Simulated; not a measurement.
Write a Python script for the program, Python API that makes a ladder of methods at one geometry of C₂H₅SSb, SMILES C=C[S][SbH2]. Level of theory (for the species named): MP2, def2-SVP basis, multiplicity 1. The script varies method: mp2, ccsd, ccsd_t.

```xyz
9

C    -0.3993    1.4110   -1.0212
C     0.4247    0.8960   -0.1985
S     1.0869   -0.7166   -0.5571
Sb   -0.5613   -1.8480    0.7339
H    -0.7593    0.9307   -1.9514
H    -0.8583    2.4525   -0.8176
H     0.7625    1.4302    0.7026
H     0.3458   -3.3272    0.7900
H     0.0468   -1.2750    2.3022
```

`methods_c2h5ssb.py`
```python
# -*- coding: utf-8 -*-
"""C2H5SSb at several levels of theory."""

import dft as az
from ase import Atoms

BASIS = "def2-SVP"


def main():
    atoms = Atoms(["C", "C", "S", "Sb", "H", "H", "H", "H", "H"], positions=[
        [-0.3993, 1.411, -1.0212],
        [0.4247, 0.896, -0.1985],
        [1.0869, -0.7166, -0.5571],
        [-0.5613, -1.848, 0.7339],
        [-0.7593, 0.9307, -1.9514],
        [-0.8583, 2.4525, -0.8176],
        [0.7625, 1.4302, 0.7026],
        [0.3458, -3.3272, 0.79],
        [0.0468, -1.275, 2.3022],
    ])
    molecule = az.Crystal.molecule_from_ase(atoms)

    calc = molecule.calculation().basis(gaussian=BASIS)

    methods = ["mp2", "ccsd", "ccsd_t"]
    reports = [calc.correlation(m).run(threads=1).report for m in methods]
    print(f"Hartree-Fock reference {reports[0]['reference_energy_ev'] / 27.211386246:.6f} Ha")
    best = reports[-1]["free_energy_ev"] - reports[-1]["reference_energy_ev"]
    for method, each in zip(methods, reports):
        gained = each["free_energy_ev"] - each["reference_energy_ev"]
        print(f"{method:8s} total {each['free_energy_ev'] / 27.211386246:.6f} Ha  correlation {gained:9.4f} eV  ({100 * gained / best:.1f} % of the last)")


if __name__ == "__main__":
    main()
```

```console
$ python methods_c2h5ssb.py
Hartree-Fock reference -715.201134 Ha
mp2      total -715.718272 Ha  correlation  -14.0721 eV  (87.6 % of the last)
ccsd     total -715.771315 Ha  correlation  -15.5154 eV  (96.6 % of the last)
ccsd_t   total -715.791528 Ha  correlation  -16.0655 eV  (100.0 % of the last)
```

What to keep in mind:
- Total energies depend on the basis set; only differences at equal settings carry meaning.
- The geometry is a force-field or estimated start, not a minimum of this method, and the basis set is short of its limit. A lower total doesn't mark the better method: functionals have no common bound, and MP2 and coupled cluster aren't variational.
- def2 sets replace the cores of elements past krypton by effective core potentials.
- Inner cores stay frozen; a filled d shell under the valence of the heavier atoms is correlated with it.
- Timing: 14 s on 1 thread of Intel(R) Xeon(R) 6975P-C (Granite Rapids) (shared host), peak memory 0.49 GiB.
